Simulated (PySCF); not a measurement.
# CH7N2Si (SMILES C[SiH]([NH])N) at 3 levels

We compute a comparison of 3 runs (CIS/ANO-RCC-MB, CIS/ANO-RCC-VDZ, CIS/ANO-RCC-VDZP) of CH7N2Si. Input form: a Python script.

The results are computed with PySCF 2.14.0.

**1. The molecule**

CH7N2Si has 11 atoms, charge 0, and is taken as a doublet. SMILES: `C[SiH]([NH])N`. The shape is that of a GFN2-xTB optimisation. This is one conformer, not always the lowest.

Bond lengths: C1–Si2 1.942 Å, Si2–N3 1.663 Å, Si2–N4 1.743 Å, C1–H5 1.081 Å, C1–H6 1.080 Å, C1–H7 1.080 Å, Si2–H8 1.469 Å, N3–H9 1.007 Å, N4–H10 1.006 Å, N4–H11 1.007 Å. Some angles: C1–Si2–N3 105.5°, C1–Si2–N4 104.2°, N3–Si2–N4 110.4°, C1–Si2–H8 104.6°, N3–Si2–H8 126.6°, N4–Si2–H8 103.5°, Si2–C1–H5 108.6°, Si2–C1–H6 109.2°, Si2–C1–H7 109.5°, Si2–N3–H9 123.5°.

**2. The excited states at CIS/ANO-RCC-MB (sfX2C) (run 1)**

The input, calc.py:

```python
from pyscf import gto, scf, tdscf

mol = gto.M(
    atom=[
    ('C', (-1.004320, 1.035210, -0.073060)),
    ('Si', (0.053280, -0.532480, 0.367460)),
    ('N', (1.223560, 0.001790, 1.420730)),
    ('N', (0.770120, -1.003380, -1.149430)),
    ('H', (-1.633730, 0.800170, -0.920480)),
    ('H', (-1.617480, 1.300970, 0.775680)),
    ('H', (-0.346880, 1.857830, -0.314730)),
    ('H', (-0.936970, -1.587730, 0.620810)),
    ('H', (1.218170, -0.202600, 2.406610)),
    ('H', (1.763890, -1.161820, -1.147040)),
    ('H', (0.510350, -0.507960, -1.986550)),
],
    charge=0,
    spin=1,
    max_memory=1860,
    basis='ano-rcc-mb',
    verbose=3,
)

myscf = scf.UHF(mol)
myscf = myscf.x2c()
myscf.conv_tol = 1e-10
myscf.kernel()
if not myscf.converged:
    myscf = myscf.newton().run(myscf.mo_coeff, myscf.mo_occ)

etot = myscf.e_tot
print('Final energy', etot)

td = tdscf.TDA(myscf)
td.nstates = 3
td.kernel()
td.analyze()
roots = td.e * 27.211386
osc = td.oscillator_strength()
print('state   eV      nm      f')
for i, (w, f) in enumerate(zip(roots, osc), 1):
    print('%3d %9.4f %8.1f %9.5f' % (i, w, 1239.842 / w, f))
```

Command:

```bash
$ OMP_NUM_THREADS=1 python calc.py
```

The log of the run:

```text
converged SCF energy = -440.14673953163  <S^2> = 0.76045583  2S+1 = 2.0104286
Final energy -440.1467395316298
Excitation energies (eV)
[0.89658711 6.94956049 7.55142379]

** Excitation energies and oscillator strengths **
state   eV      nm      f
  1    0.8966   1382.8   0.00066
  2    6.9496    178.4   0.00393
  3    7.5514    164.2   0.04658
```

It took 5.4 s on 1 thread of Arm Neoverse V1, shared host; peak memory 0.14 GiB.

The roots found:

| excited state | energy (eV) | strength |
| --- | --- | --- |
| 1 | 0.897 | 0.0007 |
| 2 | 6.950 | 0.0039 |
| 3 | 7.551 | 0.0466 |

**3. The excited states at CIS/ANO-RCC-VDZ (sfX2C) (run 2)**

The input, input.py:

```python
from pyscf import gto, scf, tdscf

mol = gto.Mole()
mol.atom = '''
C       -1.004320       1.035210      -0.073060
Si       0.053280      -0.532480       0.367460
N        1.223560       0.001790       1.420730
N        0.770120      -1.003380      -1.149430
H       -1.633730       0.800170      -0.920480
H       -1.617480       1.300970       0.775680
H       -0.346880       1.857830      -0.314730
H       -0.936970      -1.587730       0.620810
H        1.218170      -0.202600       2.406610
H        1.763890      -1.161820      -1.147040
H        0.510350      -0.507960      -1.986550
'''
mol.verbose = 4
mol.spin = 1
mol.basis = 'ano-rcc-vdz'
mol.max_memory = 1860
mol.charge = 0
mol.build()

calc0 = scf.UHF(mol)
calc0 = calc0.x2c()
calc0.conv_tol = 1e-10
calc0.kernel()
if not calc0.converged:
    calc0 = calc0.newton().run(calc0.mo_coeff, calc0.mo_occ)

energy = calc0.e_tot
print('E(%s) = %.9f' % ('CIS', energy))

td = calc0.TDA()
td.nstates = 3
td.kernel()
td.analyze()
roots = td.e * 27.211386
osc = td.oscillator_strength()
print('state   eV      nm      f')
for i, (w, f) in enumerate(zip(roots, osc), 1):
    print('%3d %9.4f %8.1f %9.5f' % (i, w, 1239.842 / w, f))
```

Command:

```bash
$ OMP_NUM_THREADS=1 python input.py
```

The log of the run:

```text
PySCF version 2.14.0

[... 123 lines left out ...]
converged SCF energy = -440.366811630054  <S^2> = 0.75894745  2S+1 = 2.0089275
[... 41 lines left out ...]
** Transition electric dipole moments (AU) **
[... 5 lines left out ...]
** Transition velocity dipole moments (imaginary part, AU) **
state          X           Y           Z        Dip. S.      Osc.
  1        -0.0473      0.0571      0.0142      0.0057      0.1160
  2         0.0266      0.0206      0.0237      0.0017      0.0052
  3        -0.0641      0.0575     -0.0212      0.0079      0.0232

** Transition magnetic dipole moments (imaginary part, AU) **
state          X           Y           Z
  1        -0.1045      0.1173     -1.0049
  2        -0.4203     -0.1758     -0.0837
  3        -0.2500     -0.2328      0.1930
state   eV      nm      f
  1    0.8923   1389.5   0.00089
  2    5.8666    211.3   0.00886
  3    6.1529    201.5   0.05002
```

It took 9.3 s on 1 thread of Arm Neoverse V1, shared host; peak memory 0.16 GiB.

The roots found:

| excited state | energy (eV) | strength |
| --- | --- | --- |
| 1 | 0.892 | 0.0009 |
| 2 | 5.867 | 0.0089 |
| 3 | 6.153 | 0.0500 |

**4. The excited states at CIS/ANO-RCC-VDZP (sfX2C) (run 3)**

The input, input.py:

```python
from pyscf import gto, scf, tdscf

molecule = gto.M(
    atom='''
C     -1.897890     1.956263    -0.138063
Si     0.100685    -1.006241     0.694399
N      2.312193     0.003383     2.684791
N      1.455316    -1.896113    -2.172108
H     -3.087302     1.512102    -1.739455
H     -3.056594     2.458477     1.465823
H     -0.655508     3.510790    -0.594754
H     -1.770617    -3.000375     1.173161
H      2.302008    -0.382859     4.547834
H      3.333269    -2.195522    -2.167591
H      0.964422    -0.959905    -3.754035
''',
    verbose=3,
    spin=1,
    basis='ano-rcc-vdzp',
    max_memory=1860,
    charge=0,
    unit='bohr',
)

calc0 = scf.UHF(molecule)
calc0 = calc0.x2c()
calc0.conv_tol = 1e-10
calc0.kernel()
if not calc0.converged:
    calc0 = calc0.newton().run(calc0.mo_coeff, calc0.mo_occ)

etot = calc0.e_tot
print('E = %.10f Eh' % etot)

td = calc0.TDA()
td.nstates = 3
td.kernel()
td.analyze()
roots = td.e * 27.211386
osc = td.oscillator_strength()
print('state   eV      nm      f')
for i, (w, f) in enumerate(zip(roots, osc), 1):
    print('%3d %9.4f %8.1f %9.5f' % (i, w, 1239.842 / w, f))
```

Command:

```bash
$ OMP_NUM_THREADS=1 python input.py
```

The log of the run:

```text
converged SCF energy = -440.515552248617  <S^2> = 0.75907882  2S+1 = 2.0090583
E = -440.5155522486 Eh
Excitation energies (eV)
[1.27641032 5.80475595 5.95034865]

** Excitation energies and oscillator strengths **
state   eV      nm      f
  1    1.2764    971.4   0.00037
  2    5.8048    213.6   0.00775
  3    5.9503    208.4   0.04509
```

Wall time 59 s (1 thread of Arm Neoverse V1, shared host); peak memory 0.27 GiB.

The roots found:

| excited state | energy (eV) | strength |
| --- | --- | --- |
| 1 | 1.276 | 0.0004 |
| 2 | 5.805 | 0.0077 |
| 3 | 5.950 | 0.0451 |

**5. The series**

| run | level | energy (Eh) | dipole moment (D) of the reference | HOMO energy (eV) | LUMO energy (eV) | wall time |
| --- | --- | --- | --- | --- | --- | --- |
| 1 | CIS/ANO-RCC-MB (sfX2C) | -440.146740 | 1.06 | -10.75 | 3.34 | 5.4 s |
| 2 | CIS/ANO-RCC-VDZ (sfX2C) | -440.366812 | 1.41 | -10.34 | 1.36 | 9.3 s |
| 3 | CIS/ANO-RCC-VDZP (sfX2C) | -440.515552 | 1.01 | -10.28 | 1.51 | 59 s |

**6. What came out**

```
                                                         quantity          value
                         run 3: ground-state or mean-field energy  -440.51555 Eh
                      run 3: dipole moment (Hartree–Fock density)         1.01 D
run 3: HOMO energy (Hartree–Fock orbitals) (highest over α and β)      -10.28 eV
 run 3: LUMO energy (Hartree–Fock orbitals) (lowest over α and β)        1.51 eV
                         run 3: ⟨S²⟩ of the reference determinant          0.759
                                  run 3: lowest excitation energy        1.28 eV
```

In words: In run 1 the basis is minimal, so the values are rough. All runs together took 74 s, the longest 59 s.
